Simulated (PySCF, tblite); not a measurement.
# C₃H₅BrO₃Si: geometry, infrared bands and NMR shifts

Wanted: the infrared bands and NMR shifts of C₃H₅BrO₃Si (`C=C(Br)O[SiH2]OC=O`), by calculation.

The runs use tblite 0.8.0 and PySCF 2.14.0, with density-fitted response routines of our own; the level of theory stands in each step. All values are computed, except where a source is named. Atoms count from 0, in the outputs and in this text.

## Step 1: Starting geometry

13 atoms, charge 0, multiplicity 1; geometry from: force field or distance geometry start.

Bonds of the start (Å): C0–C1 1.32, C1–Br2 1.93, C1–O3 1.37, O3–Si4 1.72, Si4–O5 1.75, O5–C6 1.39, C6–O7 1.23, C0–H8 1.08, C0–H9 1.10, Si4–H10 1.47, Si4–H11 1.48, C6–H12 1.09.

## Step 2: Optimising the geometry with GFN2-xTB

The job: settings as JSON, then the geometry in Å.

```
{"job": {"kind": "relax", "xc": "GFN2-xTB", "basis": "xTB"}, "charge": 0, "multiplicity": 1}
C      2.023300     0.490500    -0.901500
C      1.932600    -0.414500     0.057400
Br     3.419600    -0.845500     1.205900
O      0.723700    -1.051200     0.209600
Si    -0.629000    -0.424900     1.072900
O     -1.540800     0.760000     0.172700
C     -2.514000     0.452100    -0.766100
O     -2.751000    -0.741400    -0.975000
H      2.932000     1.040300    -1.088900
H      1.151300     0.720600    -1.538300
H     -1.527700    -1.503100     1.507300
H     -0.171400     0.265900     2.302700
H     -3.052900     1.251500    -1.276400
```

The run is started by

```console
OMP_NUM_THREADS=1 python probes_run.py task.json out
```

One launch serves the whole session: the jobs run in the order shown.

What it wrote:

```text
step      E/eV     max force
  0    -735.58837    4.244
  1    -735.76757    4.219
  2    -735.95120    1.272
  3    -736.05962    1.037
  4    -736.17607    1.278
  5    -736.21697    0.727
  6    -736.26273    0.631
  7    -736.29780    0.841
  8    -736.32914    0.593
  9    -736.34775    0.339
 10    -736.35975    0.377
 11    -736.36791    0.320
 12    -736.37376    0.223
 13    -736.37783    0.197
 14    -736.38158    0.193
 15    -736.38557    0.218
 16    -736.38974    0.221
 17    -736.39341    0.179
 18    -736.39605    0.121
 19    -736.39806    0.118
 20    -736.39977    0.141
 21    -736.40117    0.118
 22    -736.40257    0.116
 23    -736.40424    0.139
 24    -736.40623    0.149
 25    -736.40837    0.160
 26    -736.41040    0.106
 27    -736.41207    0.099
 28    -736.41328    0.081
 29    -736.41401    0.077
 30    -736.41450    0.049
 31    -736.41500    0.058
 32    -736.41559    0.070
 33    -736.41611    0.073
 34    -736.41641    0.047
 35    -736.41657    0.042
 36    -736.41675    0.040
 37    -736.41697    0.051
 38    -736.41717    0.045
 39    -736.41730    0.028
 40    -736.41741    0.028
 41    -736.41755    0.036
 42    -736.41773    0.049
 43    -736.41791    0.038
 44    -736.41808    0.031
 45    -736.41824    0.039
 46    -736.41845    0.049
 47    -736.41869    0.058
 48    -736.41897    0.048
 49    -736.41931    0.049
 50    -736.41971    0.064
 51    -736.42013    0.063
 52    -736.42051    0.057
 53    -736.42083    0.050
 54    -736.42116    0.051
 55    -736.42151    0.059
 56    -736.42182    0.050
 57    -736.42209    0.037
 58    -736.42239    0.047
 59    -736.42287    0.072
 60    -736.42350    0.123
 61    -736.42429    0.130
 62    -736.42514    0.137
 63    -736.42626    0.136
 64    -736.42716    0.176
 65    -736.43002    0.289
 66    -736.43224    0.265
 67    -736.42327    1.298
 68    -736.43763    0.121
 69    -736.44017    0.110
 70    -736.43992    0.966
 71    -736.44600    0.122
 72    -736.44799    0.117
 73    -736.44849    0.905
 74    -736.45293    0.184
 75    -736.45421    0.197
 76    -736.45655    0.330
 77    -736.45771    0.244
 78    -736.46139    0.128
 79    -736.46473    0.174
 80    -736.46722    0.159
 81    -736.46536    0.662
 82    -736.47067    0.147
 83    -736.47266    0.123
 84    -736.47773    0.334
 85    -736.47919    0.221
 86    -736.48161    0.217
 87    -736.48346    0.190
 88    -736.48471    0.117
 89    -736.48644    0.183
 90    -736.48765    0.342
 91    -736.48675    0.660
 92    -736.49058    0.142
 93    -736.49164    0.115
 94    -736.49251    0.594
 95    -736.49482    0.069
 96    -736.49579    0.064
 97    -736.49627    0.612
 98    -736.49869    0.081
 99    -736.49968    0.080
100    -736.50072    0.638
101    -736.50351    0.100
102    -736.50463    0.086
103    -736.50572    0.253
104    -736.50657    0.047
105    -736.50675    0.040
106    -736.50697    0.041
107    -736.50714    0.038
108    -736.50755    0.064
109    -736.50791    0.074
110    -736.50827    0.044
111    -736.50845    0.028
112    -736.50852    0.025
113    -736.50858    0.025
114    -736.50868    0.026
115    -736.50888    0.030
116    -736.50923    0.048
117    -736.50971    0.059
118    -736.51019    0.102
119    -736.51042    0.054
120    -736.51069    0.098
121    -736.51081    0.063
122    -736.51097    0.033
123    -736.51119    0.041
124    -736.51161    0.079
125    -736.51238    0.123
126    -736.51382    0.162
127    -736.51625    0.191
128    -736.51934    0.230
129    -736.52219    0.253
130    -736.52315    0.356
131    -736.52393    0.209
132    -736.52637    0.293
133    -736.52650    0.118
134    -736.52781    0.145
135    -736.52856    0.258
136    -736.52919    0.182
137    -736.53054    0.100
138    -736.53178    0.105
139    -736.53440    0.121
140    -736.53669    0.124
141    -736.53895    0.290
142    -736.54171    0.168
143    -736.54356    0.322
144    -736.54858    0.508
145    -736.55195    0.140
146    -736.55603    0.172
147    -736.55863    0.426
148    -736.56153    0.182
149    -736.56363    0.185
150    -736.56678    0.127
151    -736.56811    0.294
152    -736.57196    0.174
153    -736.57501    0.208
154    -736.58058    0.220
155    -736.58457    0.261
156    -736.58897    0.231
157    -736.59445    0.278
158    -736.60057    0.241
159    -736.60640    0.238
160    -736.61060    0.293
161    -736.61407    0.237
162    -736.61640    0.207
163    -736.61806    0.370
164    -736.62071    0.135
165    -736.62185    0.204
166    -736.62321    0.207
167    -736.62475    0.271
168    -736.62637    0.184
169    -736.62840    0.382
170    -736.63152    0.223
171    -736.63527    0.284
172    -736.63860    0.119
173    -736.63997    0.121
174    -736.64154    0.089
175    -736.64240    0.096
176    -736.64307    0.071
177    -736.64364    0.109
178    -736.64421    0.065
179    -736.64482    0.059
180    -736.64553    0.094
181    -736.64593    0.110
182    -736.64657    0.147
183    -736.64733    0.116
184    -736.64803    0.209
185    -736.64895    0.095
186    -736.65010    0.075
187    -736.65208    0.130
188    -736.65401    0.132
189    -736.65664    0.139
190    -736.65852    0.258
191    -736.66134    0.143
192    -736.66430    0.219
193    -736.66837    0.230
194    -736.67125    0.398
195    -736.67533    0.227
196    -736.67728    0.590
197    -736.67985    0.252
198    -736.68204    0.227
199    -736.68501    0.330
200    -736.68703    0.235
201    -736.68906    0.317
202    -736.69068    0.198
203    -736.69173    0.342
204    -736.69321    0.149
205    -736.69396    0.121
206    -736.69499    0.107
207    -736.69567    0.133
208    -736.69636    0.056
209    -736.69688    0.166
210    -736.69702    0.167
211    -736.69760    0.087
212    -736.69781    0.074
213    -736.69798    0.043
214    -736.69816    0.037
215    -736.69827    0.030
216    -736.69834    0.020
217    -736.69837    0.023
218    -736.69838    0.011
219    -736.69839    0.011
220    -736.69840    0.011
221    -736.69841    0.007
```

Step by step: (not every step is listed)

```tsv
step	energy from step 0 (eV)	largest force (eV/Å)
0	0.0000	4.2440
1	-0.1792	4.2192
2	-0.3628	1.2721
3	-0.4712	1.0370
4	-0.5877	1.2775
5	-0.6286	0.7270
6	-0.6744	0.6314
7	-0.7094	0.8407
8	-0.7408	0.5926
28	-0.8249	0.0814
48	-0.8306	0.0478
68	-0.8493	0.1207
88	-0.8963	0.1175
108	-0.9192	0.0636
128	-0.9310	0.2300
148	-0.9732	0.1822
168	-1.0380	0.1842
188	-1.0656	0.1325
208	-1.1080	0.0557
216	-1.1100	0.0199
217	-1.1100	0.0233
218	-1.1100	0.0111
219	-1.1100	0.0110
220	-1.1100	0.0112
221	-1.1100	0.0075
```

Close pairs (by a distance rule), those that changed most:

```tsv
bond	before (Å)	after (Å)	change (Å)
O3–Si4	1.723	1.627	-0.095
Si4–O5	1.745	1.654	-0.091
O5–C6	1.387	1.307	-0.079
C1–O3	1.375	1.320	-0.055
C6–O7	1.235	1.193	-0.042
C0–H9	1.104	1.075	-0.029
Si4–H11	1.483	1.455	-0.028
Si4–H10	1.469	1.455	-0.015
```

The end geometry stands in the next job.

## Step 3: Vibrational analysis with GFN2-xTB

The job: settings as JSON, then the geometry in Å.

```
{"job": {"kind": "ir", "xc": "GFN2-xTB", "basis": "xTB"}, "charge": 0, "multiplicity": 1}
C      2.864846     0.272314    -0.972923
C      1.896393    -0.062611    -0.138372
Br     2.325852    -0.890186     1.534313
O      0.608898     0.127219    -0.357733
Si    -0.664136    -0.237707     0.587796
O     -1.811670     0.338927    -0.454183
C     -3.074118     0.265369    -0.122051
O     -3.489350    -0.196867     0.896266
H      3.895858     0.091525    -0.738289
H      2.627712     0.736935    -1.913446
H     -0.808315    -1.675489     0.755744
H     -0.658225     0.542141     1.815890
H     -3.718133     0.688917    -0.910739
```

What it wrote:

```text
mode    cm-1     km/mol
  1      46.1      0.53
  2      56.3      0.46
  3      71.8      0.75
  4     104.0      3.37
  5     134.7      9.83
  6     177.1      1.86
  7     237.0     16.58
  8     314.1      7.56
  9     397.5      6.42
 10     486.9      2.53
 11     508.8      9.72
 12     566.5    168.11
 13     674.4      1.54
 14     684.7      7.55
 15     691.7      1.60
 16     773.5      2.06
 17     778.3    336.51
 18     787.2    158.83
 19     819.3    252.91
 20     844.6     41.11
 21     951.7      6.35
 22    1030.6    107.76
 23    1168.9    847.26
 24    1225.3    150.56
 25    1354.1     25.00
 26    1365.2      8.40
 27    1696.9    238.51
 28    1785.9    449.19
 29    2338.7    251.30
 30    2372.8     64.80
 31    2833.5     99.51
 32    3124.8      5.25
 33    3177.2     10.14
```

Hardware: 1 thread of Arm Neoverse N1, shared host.

Which atoms move in the most intense modes:

```tsv
cm⁻¹	km/mol	atoms
566	168.1	H11 35 %, H10 35 %, Si4 18 %
778	336.5	O5 52 %, Si4 26 %, O7 11 %
787	158.8	H11 32 %, H10 32 %, O3 12 %, Si4 10 %
819	252.9	H11 30 %, H10 30 %, Si4 17 %
1169	847.3	O3 38 %, C1 27 %
1697	238.5	C1 56 %, C0 38 %
1786	449.2	C6 59 %, O7 39 %
2339	251.3	H11 49 %, H10 47 %
```

## Step 4: NMR shieldings: PBE0/pcSseg-1

The job, as its differences from that of step 3:

```diff
@@ -1,2 +1,2 @@
-{"job": {"kind": "ir", "xc": "GFN2-xTB", "basis": "xTB"}, "charge": 0, "multiplicity": 1}
+{"job": {"kind": "nmr", "xc": "PBE0", "basis": "pcSseg-1"}, "charge": 0, "multiplicity": 1}
 C      2.864846     0.272314    -0.972923
```

With the program's defaults for keys left out, this is: GIAO PBE0/pcSseg-1 NMR shielding, non-relativistic, gas phase.

What it wrote:

```text
coarse grid: 57184 points
cycle   1  E = -3205.3492609761  dE =  3.545e-01  |g| = 1.296e+00  |ddm| = 3.527e+00
cycle   2  E = -3204.9682464737  dE =  3.810e-01  |g| = 1.841e+00  |ddm| = 1.793e+00
cycle   3  E = -3205.5566975905  dE = -5.885e-01  |g| = 3.539e-01  |ddm| = 1.310e+00
cycle   4  E = -3205.5731374503  dE = -1.644e-02  |g| = 1.814e-01  |ddm| = 2.677e-01
cycle   5  E = -3205.5787774353  dE = -5.640e-03  |g| = 2.658e-02  |ddm| = 1.172e-01
cycle   6  E = -3205.5788851604  dE = -1.077e-04  |g| = 6.988e-03  |ddm| = 2.088e-02
cycle   7  E = -3205.5788937065  dE = -8.546e-06  |g| = 2.372e-03  |ddm| = 6.904e-03
final grid: 119112 points
cycle   8  E = -3205.5789590052  dE =  1.522e-06  |g| = 3.748e-03  |ddm| = 4.531e-03
cycle   9  E = -3205.5789544646  dE =  4.541e-06  |g| = 6.237e-03  |ddm| = 6.531e-03
cycle  10  E = -3205.5789616859  dE = -7.221e-06  |g| = 6.612e-04  |ddm| = 3.980e-03
cycle  11  E = -3205.5789617721  dE = -8.626e-08  |g| = 6.399e-05  |ddm| = 4.253e-04
cycle  12  E = -3205.5789617727  dE = -6.330e-10  |g| = 2.345e-05  |ddm| = 6.896e-05
converged SCF energy = -3205.5789617727

GIAO shielding tensors (ppm)
atom      isotropic    diamagn.    paramagn.     s11        s22        s33       span
  0 C       85.253     252.035    -166.782     -7.560    121.679    141.641    149.201
  1 C       34.463     247.521    -213.059    -62.001     71.958     93.431    155.432
  2 Br    1919.168    3123.969   -1204.801   1245.642   1566.787   2945.076   1699.434
  3 O      186.040     400.499    -214.459    132.686    185.218    240.216    107.529
  4 Si     380.861     881.907    -501.046    367.363    384.911    390.309     22.946
  5 O      122.172     400.600    -278.428    -14.185    164.865    215.835    230.020
  6 C       21.467     243.093    -221.625    -77.422     61.507     80.316    157.737
  7 O     -129.193     402.323    -531.516   -383.407   -249.400    245.228    628.635
  8 H       26.928      28.716      -1.788     23.901     24.227     32.656      8.755
  9 H       26.698      30.235      -3.537     23.245     24.402     32.446      9.201
 10 H       26.302      30.810      -4.508     21.913     26.859     30.135      8.222
 11 H       26.302      30.810      -4.508     21.913     26.866     30.128      8.215
 12 H       23.761      24.451      -0.690     19.254     23.590     28.440      9.186
```

Run time: 58 s. Hardware: 1 thread of Arm Neoverse N1, shared host; peak memory 0.8 GiB.

Shifts follow as δ = σ(reference) − σ, with reference shieldings (ppm) from runs at the same level and on the same kind of geometry: 1H TMS 31.72, 13C TMS 186.9, 29Si TMS 349.2, 17O H2O 336.1, 79Br HBr 2622. The references are single molecules in the gas phase, so shifts against H2O, NH3, PH3, H3PO4 or CFCl3 are not on the usual liquid scales and can be off by tens of ppm. Atoms listed in one row are averaged.

```tsv
atoms	environment	σ (ppm)	δ (ppm)	δ scaled to CDCl3
C6	carbonyl carbon	21.5	165.5	159.6
C1	alkene carbon bearing oxygen	34.5	152.5	132.0
C0	β carbon of an enol-ether or enamine type C=C	85.3	101.7	97.3
H12	hydrogen on a carbonyl carbon	23.76	7.96	7.61
H10, H11	hydrogen on a silicon bonded to 2 O	26.30	5.41	–
H9	hydrogen on a β carbon of an enol-ether or enamine type C=C	26.70	5.02	4.84
H8	hydrogen on a β carbon of an enol-ether or enamine type C=C	26.93	4.79	4.62
Br2	bromine bonded to C	1919	703	–
O7	carbonyl oxygen	-129.2	465.3	–
O5	oxygen bonded to C, Si	122.2	213.9	–
O3	oxygen bonded to C, Si	186.0	150.0	–
Si4	silicon bonded to 2 O, 2 H	380.9	-31.7	–
```

The scaled column applies a straight-line fit of computed shieldings to shifts measured in CDCl3, with any fitted terms for Cl, Br or S neighbours (root-mean-square error 0.16 ppm for H, 1.9 ppm for C).

The run also stored atomic charges by several schemes (e):

```tsv
atoms	Mulliken	IAO	Hirshfeld	ESP fit
C0	-0.11	-0.39	-0.14	-0.45
C1	0.14	0.15	0.08	0.05
Br2	-0.14	0.00	0.02	-0.04
O3	-0.54	-0.55	-0.18	-0.24
Si4	0.91	1.19	0.43	0.92
O5	-0.52	-0.57	-0.18	-0.55
C6	0.45	0.41	0.19	0.70
O7	-0.40	-0.44	-0.24	-0.54
```

Mayer bond orders: C0–C1 1.86, C1–Br2 1.00, C1–O3 1.03, O3–Si4 0.90, Si4–O5 0.86, O5–C6 1.12, C6–O7 1.94.

## Step 5: Outcome

| quantity | value |
| --- | --- |
| strongest single infrared mode (GFN2-xTB) | 1169 cm⁻¹, 847 km/mol |
| zero-point energy (GFN2-xTB) | 48.0 kcal/mol |
| 13C shifts against TMS (PBE0/pcSseg-1) | 165.5, 152.5, 101.7 ppm |
| 1H shifts against TMS (PBE0/pcSseg-1, means over atoms taken as alike) | 7.96, 5.41, 5.02, 4.79 ppm |
| 79Br shifts against HBr (PBE0/pcSseg-1) | 703 ppm |
| 17O shifts against H2O (PBE0/pcSseg-1) | 465.3, 213.9, 150.0 ppm |
| 29Si shifts against TMS (PBE0/pcSseg-1) | -31.7 ppm |

The optimisation took 221 steps and gained 1.110 eV; among the close pairs (by a distance rule), O3–Si4 changed most, from 1.723 to 1.627 Å. All 33 modes are real, so the xTB geometry is a minimum. The strongest single mode, at 1169 cm⁻¹, is spread over many atoms; the largest shares are those of O3, C1. Unscaled tight-binding wavenumbers are off by several per cent, some by more. Its intensities can rank the bands wrongly. C1 stands next to heavy halogen, whose spin-orbit shielding this run leaves out, so the computed shift lies too far downfield, most of all for carbon beside Br or I. At PBE0/pcSseg-1: The widest tensor belongs to Br2: span 1699 ppm, with a paramagnetic part of -1205 ppm. Spin-orbit coupling is left out, which matters for shieldings and couplings at and beside the heavy atoms.
